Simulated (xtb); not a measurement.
**C3H4BCl (SMILES ClBC1C=C1): GFN1-xTB**

What is the vertical singlet–triplet gap of C3H4BCl at GFN1-xTB? 

The results are computed with xtb 6.7.1.

6 further runs of the same task are left out: 6 set aside as unsound or not needed.

**1. The molecule**

C3H4BCl has 9 atoms, charge 0, and is taken as a singlet. As SMILES, `ClBC1C=C1`. The shape is that of a GFN2-xTB optimisation. This is one conformer, not always the lowest.

Bond lengths: Cl1–B2 1.701 Å, B2–C3 1.540 Å, C3–C4 1.536 Å, C3–C5 1.535 Å, C4–C5 1.285 Å, B2–H6 1.174 Å, C3–H7 1.092 Å, C4–H8 1.060 Å, C5–H9 1.060 Å. Some angles: Cl1–B2–C3 119.7°, B2–C3–C4 120.6°, B2–C3–C5 121.0°, C4–C3–C5 49.4°, C3–C4–C5 65.2°, C3–C5–C4 65.3°, Cl1–B2–H6 118.4°, C3–B2–H6 122.0°, B2–C3–H7 118.1°, C4–C3–H7 114.9°.

**2. Energy and forces at GFN1-xTB**

input.xyz

```xyz
9
C3H4BCl
Cl     0.54007     1.29337    -2.53553
B     -0.15684     0.94520    -1.02300
C      0.36748    -0.24527    -0.19831
C     -0.56626    -1.01019     0.75179
C      0.28375    -0.24344     1.33463
H     -1.03920     1.62141    -0.64658
H      1.18608    -0.83652    -0.61291
H     -1.36199    -1.71039     0.74385
H      0.74691     0.18584     2.18606
```

The run is started by

```sh
$ xtb --gfn 1 --json --grad --parallel 1 -- input.xyz > input.out 2> xtb.err
```

Log:

```text
* xtb version 6.7.1
[...]
          :  # basis functions                  34          :
[...]
          :  # electrons                        26          :
[...]
          :  Hamiltonian                  GFN1-xTB          :
[...]
          :  net charge                          0          :
          :  unpaired electrons                  0          :
[...]
   *** convergence criteria satisfied after 11 iterations ***
[...]
         ::                     SUMMARY                     ::
         :::::::::::::::::::::::::::::::::::::::::::::::::::::
         :: total energy             -14.075477389269 Eh    ::
         :: gradient norm              0.039583464813 Eh/a0 ::
         :: HOMO-LUMO gap              4.279547446796 eV    ::
         ::.................................................::
         :: SCC energy               -14.268715178464 Eh    ::
         :: -> electrostatic           0.004236447735 Eh    ::
         :: repulsion energy           0.196236197751 Eh    ::
         :: dispersion energy         -0.002998408555 Eh    ::
         :: halogen bond corr.         0.000000000000 Eh    ::
         :: add. restraining           0.000000000000 Eh    ::
         :: total charge               0.000000000000 e     ::
         :::::::::::::::::::::::::::::::::::::::::::::::::::::
[...]
        13        2.0000           -0.4221770             -11.4880 (HOMO)
        14                         -0.2649065              -7.2085 (LUMO)
[...]
     #   Z sym  total        # sym  WBO       # sym  WBO       # sym  WBO
 ---------------------------------------------------------------------------
     1  17 Cl   1.232 --     2 B    1.156
     2   5 B    3.312 --     1 Cl   1.156     3 C    1.106     6 H    0.958
     3   6 C    3.885 --     2 B    1.106     7 H    0.975     5 C    0.875
                             4 C    0.874
     4   6 C    3.963 --     5 C    2.046     8 H    0.972     3 C    0.874
     5   6 C    3.963 --     4 C    2.046     9 H    0.972     3 C    0.875
     6   1 H    0.996 --     2 B    0.958
     7   1 H    1.010 --     3 C    0.975
     8   1 H    0.998 --     4 C    0.972
     9   1 H    0.998 --     5 C    0.972
 ---------------------------------------------------------------------------
[...]
          | TOTAL ENERGY              -14.075477389269 Eh   |
          | GRADIENT NORM               0.039583464813 Eh/α |
          | HOMO-LUMO GAP               4.279547446796 eV   |
           -------------------------------------------------
[...]
```

Standard error:

```text
normal termination of xtb
```

Wall time 0.029 s (1 thread of Intel Xeon 6975P-C (Granite Rapids), shared host).

**3. The triplet at the same level**

coord

```
$coord angs
     0.5400700     1.2933700    -2.5355300  Cl
    -0.1568400     0.9452000    -1.0230000  B
     0.3674800    -0.2452700    -0.1983100  C
    -0.5662600    -1.0101900     0.7517900  C
     0.2837500    -0.2434400     1.3346300  C
    -1.0392000     1.6214100    -0.6465800  H
     1.1860800    -0.8365200    -0.6129100  H
    -1.3619900    -1.7103900     0.7438500  H
     0.7469100     0.1858400     2.1860600  H
$end
```

The run is started by

```sh
$ xtb --grad --gfn 1 --uhf 2 --json -- coord > run.log
```

Log:

```text
* xtb version 6.7.1
[...]
          :  # basis functions                  34          :
[...]
          :  # electrons                        26          :
[...]
          :  Hamiltonian                  GFN1-xTB          :
[...]
          :  net charge                          0          :
          :  unpaired electrons                  2          :
[...]
   *** convergence criteria satisfied after 16 iterations ***
[...]
         ::                     SUMMARY                     ::
         :::::::::::::::::::::::::::::::::::::::::::::::::::::
         :: total energy             -13.913737940237 Eh    ::
         :: gradient norm              0.184963071113 Eh/a0 ::
         :: HOMO-LUMO gap              0.453556344745 eV    ::
         ::.................................................::
         :: SCC energy               -14.106975729432 Eh    ::
         :: -> electrostatic           0.001544736431 Eh    ::
         :: repulsion energy           0.196236197751 Eh    ::
         :: dispersion energy         -0.002998408555 Eh    ::
         :: halogen bond corr.         0.000000000000 Eh    ::
         :: add. restraining           0.000000000000 Eh    ::
         :: total charge               0.000000000000 e     ::
         :::::::::::::::::::::::::::::::::::::::::::::::::::::
[...]
        14        0.9998           -0.2529909              -6.8842 (HOMO)
        15        0.0002           -0.2363230              -6.4307 (LUMO)
[...]
     #   Z sym  total        # sym  WBO       # sym  WBO       # sym  WBO
 ---------------------------------------------------------------------------
     1  17 Cl   1.412 --     2 B    1.113
     2   5 B    3.390 --     1 Cl   1.113     3 C    0.901     6 H    0.878
                             4 C    0.241     5 C    0.239
     3   6 C    3.856 --     5 C    0.975     4 C    0.973     7 H    0.922
                             2 B    0.901
     4   6 C    3.759 --     5 C    1.415     3 C    0.973     8 H    0.973
                             2 B    0.241
     5   6 C    3.759 --     4 C    1.415     3 C    0.975     9 H    0.973
                             2 B    0.239
     6   1 H    0.995 --     2 B    0.878
     7   1 H    1.005 --     3 C    0.922
     8   1 H    0.998 --     4 C    0.973
     9   1 H    0.998 --     5 C    0.973
[...]
          | TOTAL ENERGY              -13.913737940237 Eh   |
          | GRADIENT NORM               0.184963071113 Eh/α |
          | HOMO-LUMO GAP               0.453556344745 eV   |
           -------------------------------------------------
[...]
```

Standard error:

```text
normal termination of xtb
```

It took 0.029 s on 1 thread of Intel Xeon 6975P-C (Granite Rapids), shared host.

**4. Results**

Level: GFN1-xTB.

| quantity | value |
| --- | --- |
| singlet: total energy | -14.07548 Eh |
| singlet: dipole moment | 2.49 D |
| singlet: HOMO energy | -11.49 eV |
| singlet: LUMO energy | -7.21 eV |
| singlet: HOMO–LUMO gap | 4.28 eV |
| singlet: dispersion energy | -7.87 kJ/mol |
| singlet: largest force on an atom | 1.401 eV/Å |
| triplet: total energy | -13.91374 Eh |
| triplet: dipole moment | 1.84 D |
| triplet: HOMO energy (partly filled) | -6.88 eV |
| triplet: LUMO energy | -6.43 eV |
| triplet: dispersion energy | -7.87 kJ/mol |
| triplet: largest force on an atom | 5.987 eV/Å |
| vertical energy of the triplet above the singlet | 4.401 eV |

**Reading.** The method runs without spin polarisation, so open shells lack the exchange term that lowers high spin: such gaps come out too high and can have the wrong sign. The largest force (singlet) is 1.40 eV/Å: the shape isn't a stationary point for this species at this level. At this shape the triplet lies 4.40 eV (425 kJ/mol) above the singlet. Mulliken charges (triplet) run from -0.12 on Cl1 to +0.12 on B2.
